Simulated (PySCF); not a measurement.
# One shape, several levels: C2H6AlBClN (SMILES [BH2][Al]([NH2])[C](=C)Cl)

We compute a comparison of 6 runs (HF/STO-3G, HF/3-21G, HF/def2-SVP, PBE0/def2-SVP, CAM-B3LYP/6-311+G**, MP2/def2-SVP) of C2H6AlBClN. 

The results are computed with PySCF 2.14.0.

### 1 The system as given

C2H6AlBClN has 12 atoms, charge 0, and is taken as a singlet. As SMILES, `[BH2][Al]([NH2])[C](=C)Cl`. The coordinates come from a PBE0-D4/def2-TZVP relaxation. This is one conformer, not always the lowest.

Bond lengths: B1–Al2 2.127 Å, Al2–N3 1.765 Å, Al2–C4 1.963 Å, C4–C5 1.330 Å, C4–Cl6 1.754 Å, B1–H7 1.200 Å, B1–H8 1.199 Å, N3–H9 1.008 Å, N3–H10 1.006 Å, C5–H11 1.086 Å, C5–H12 1.086 Å. Some angles: B1–Al2–N3 123.9°, B1–Al2–C4 121.1°, N3–Al2–C4 115.1°, Al2–C4–C5 125.0°, Al2–C4–Cl6 116.9°, C5–C4–Cl6 118.1°, Al2–B1–H7 122.8°, Al2–B1–H8 122.8°, Al2–N3–H9 122.8°, Al2–N3–H10 126.8°.

### 2 Energy and forces at HF/STO-3G (run 1)

Contents of mol.xyz:

```xyz
12

B     -0.255000    -2.221900    -0.416400
Al     0.503100    -0.339900     0.222500
N      2.033400    -0.134700     1.077700
C     -0.490300     1.319000    -0.113200
C     -1.676100     1.390000    -0.711100
Cl     0.254800     2.812900     0.425300
H     -1.030600    -2.864500     0.235100
H      0.045200    -2.721100    -1.464800
H      2.374700     0.765300     1.378600
H      2.681500    -0.860100     1.335400
H     -2.157400     0.477700    -1.051900
H     -2.206300     2.322200    -0.883200
```

Contents of input.py:

```python
from pyscf import gto, scf

molecule = gto.Mole()
molecule.atom = 'mol.xyz'
molecule.verbose = 3
molecule.basis = 'sto-3g'
molecule.spin = 0
molecule.max_memory = 1860
molecule.charge = 0
molecule.build()

mf = scf.RHF(molecule)
mf.conv_tol = 1e-10
mf.kernel()
if not mf.converged:
    mf = mf.newton().run(mf.mo_coeff, mf.mo_occ)

e_tot = mf.e_tot
print('Final energy', e_tot)
grad = mf.nuc_grad_method().kernel()
mf.analyze()
```

Command:

```sh
$ OMP_NUM_THREADS=1 python input.py
```

Standard output:

```text
converged SCF energy = -849.99282244119
[... 11 lines left out ...]
MO #2   energy= -57.8219373266573  occ= 2
[... 5 lines left out ...]
MO #8   energy= -7.78427809343185  occ= 2
[... 5 lines left out ...]
MO #14  energy= -2.97192605164728  occ= 2
[... 5 lines left out ...]
MO #20  energy= -0.579847081541682 occ= 2
[... 5 lines left out ...]
MO #26  energy= -0.402791937130859 occ= 2
[... 5 lines left out ...]
MO #32  energy= 0.27172848501313   occ= 0
[... 5 lines left out ...]
MO #38  energy= 0.691299625495322  occ= 0
[... 5 lines left out ...]
MO #44  energy= 1.01068657849973   occ= 0
[... 13 lines left out ...]
Dipole moment(X, Y, Z, Debye): -0.03355, -2.58294, -0.27215
```

Wall time 4.2 s (1 thread of Intel Xeon at 2.70GHz, shared host); peak memory 0.12 GiB.

### 3 Energy and forces at HF/3-21G (run 2)

Contents of calc.py:

```python
import pyscf.grad
from pyscf import gto, scf

mol = gto.Mole()
mol.atom = [
    ('B', (-0.255000, -2.221900, -0.416400)),
    ('Al', (0.503100, -0.339900, 0.222500)),
    ('N', (2.033400, -0.134700, 1.077700)),
    ('C', (-0.490300, 1.319000, -0.113200)),
    ('C', (-1.676100, 1.390000, -0.711100)),
    ('Cl', (0.254800, 2.812900, 0.425300)),
    ('H', (-1.030600, -2.864500, 0.235100)),
    ('H', (0.045200, -2.721100, -1.464800)),
    ('H', (2.374700, 0.765300, 1.378600)),
    ('H', (2.681500, -0.860100, 1.335400)),
    ('H', (-2.157400, 0.477700, -1.051900)),
    ('H', (-2.206300, 2.322200, -0.883200)),
]
mol.spin = 0
mol.verbose = 4
mol.max_memory = 1860
mol.basis = '3-21g'
mol.build()

hf = scf.RHF(mol)
hf.conv_tol = 1e-10
hf.kernel()
if not hf.converged:
    hf = hf.newton().run(hf.mo_coeff, hf.mo_occ)

e_tot = hf.e_tot
print('E = %.10f Eh' % e_tot)
grad = hf.Gradients().kernel()
dip = hf.dip_moment()
pop, q = hf.mulliken_pop()
```

Command:

```sh
$ OMP_NUM_THREADS=1 python calc.py
```

Standard output:

```text
PySCF version 2.14.0

[... 70 lines left out ...]
converged SCF energy = -855.36118406164
[... 12 lines left out ...]
Dipole moment(X, Y, Z, Debye): -0.10254, -2.10165, -0.24070
[... 87 lines left out ...]
charge of   11H =      0.24098
```

Wall time 4.5 s (1 thread of Intel Xeon at 2.70GHz, shared host); peak memory 0.15 GiB.

Runs 3 to 5 aren't shown in full; the table further down has their settings and results.

### 4 Energy and forces at MP2/def2-SVP (run 6)

Contents of calc.py:

```python
# [BH2][Al]([NH2])[C](=C)Cl
import pyscf.grad
from pyscf import gto, mp

mol = gto.M(
    atom='''
B       -0.255000      -2.221900      -0.416400
Al       0.503100      -0.339900       0.222500
N        2.033400      -0.134700       1.077700
C       -0.490300       1.319000      -0.113200
C       -1.676100       1.390000      -0.711100
Cl       0.254800       2.812900       0.425300
H       -1.030600      -2.864500       0.235100
H        0.045200      -2.721100      -1.464800
H        2.374700       0.765300       1.378600
H        2.681500      -0.860100       1.335400
H       -2.157400       0.477700      -1.051900
H       -2.206300       2.322200      -0.883200
''',
    max_memory=1860,
    spin=0,
    basis='def2-svp',
    charge=0,
    verbose=4,
)

calc0 = mol.RHF()
calc0.conv_tol = 1e-10
calc0.kernel()
if not calc0.converged:
    calc0 = calc0.newton().run(calc0.mo_coeff, calc0.mo_occ)

pt = mp.MP2(calc0, frozen=14).run()
etot = pt.e_tot
print('E = %.10f Eh' % etot)
grad = pt.Gradients().kernel()
calc0.analyze()
```

Command:

```sh
$ OMP_NUM_THREADS=1 python calc.py
```

Standard output:

```text
PySCF version 2.14.0

[... 72 lines left out ...]
converged SCF energy = -859.419646358681
[... 35 lines left out ...]
MO #10  energy= -7.61302609763576  occ= 2
[... 15 lines left out ...]
MO #26  energy= -0.475834083587406 occ= 2
[... 15 lines left out ...]
MO #42  energy= 0.294835944968415  occ= 0
[... 15 lines left out ...]
MO #58  energy= 0.770255855930306  occ= 0
[... 15 lines left out ...]
MO #74  energy= 1.106171731085     occ= 0
[... 15 lines left out ...]
MO #90  energy= 1.63436399622811   occ= 0
[... 15 lines left out ...]
MO #106 energy= 2.44617810435832   occ= 0
[... 15 lines left out ...]
MO #122 energy= 3.73876479493739   occ= 0
[... 137 lines left out ...]
Dipole moment(X, Y, Z, Debye):  0.05868, -1.61292, -0.11153
```

Wall time 43 s (1 thread of Intel Xeon at 2.70GHz, shared host); peak memory 1.3 GiB.

### 5 The series

| run | level | integration grid | frozen core orbitals | energy (Eh) | dipole moment (D) of the reference | HOMO energy (eV) | LUMO energy (eV) | wall time |
| --- | --- | --- | --- | --- | --- | --- | --- | --- |
| 1 | HF/STO-3G | – | – | -849.992822 | 2.60 | -7.91 | 6.50 | 4.2 s |
| 2 | HF/3-21G | – | – | -855.361184 | 2.12 | -9.86 | 1.28 | 4.5 s |
| 3 | HF/def2-SVP | – | – | -859.419646 | 1.62 | -9.79 | 1.20 | 17 s |
| 4 | PBE0/def2-SVP | 5 | – | -861.219720 | 1.43 | -7.18 | -2.42 | 79 s |
| 5 | CAM-B3LYP/6-311+G** | 5 | – | -862.018351 | 1.70 | -8.73 | -1.45 | 4.6 min |
| 6 | MP2/def2-SVP | – | 14 | -860.123095 | 1.62 | -9.79 | 1.20 | 43 s |

### 6 What came out

| quantity | value |
| --- | --- |
| run 6: total energy | -860.12310 Eh |
| run 6: dipole moment (Hartree–Fock density) | 1.62 D |
| run 6: HOMO energy (Hartree–Fock orbitals) | -9.79 eV |
| run 6: LUMO energy (Hartree–Fock orbitals) | 1.20 eV |
| run 6: HOMO–LUMO gap (Hartree–Fock orbitals) | 11.00 eV |
| run 6: correlation energy (14 core orbitals frozen) | -703.4 mEh |
| run 6: largest force on an atom | 0.937 eV/Å |

**Reading.** Over runs 1, 2, 3, 4, 5 the dipole moment (its size) runs from 1.43 D (PBE0/def2-SVP) to 2.60 D (HF/STO-3G). The two ends differ in method and basis. Over runs 1, 2, 3, 4, 5 the HOMO–LUMO gap runs from 4.77 eV (PBE0/def2-SVP) to 14.42 eV (HF/STO-3G). Totals of different functionals can't be ranked against each other. In run 1 the basis is minimal, so the values are rough. All runs together took 7.1 min, the longest 4.6 min.
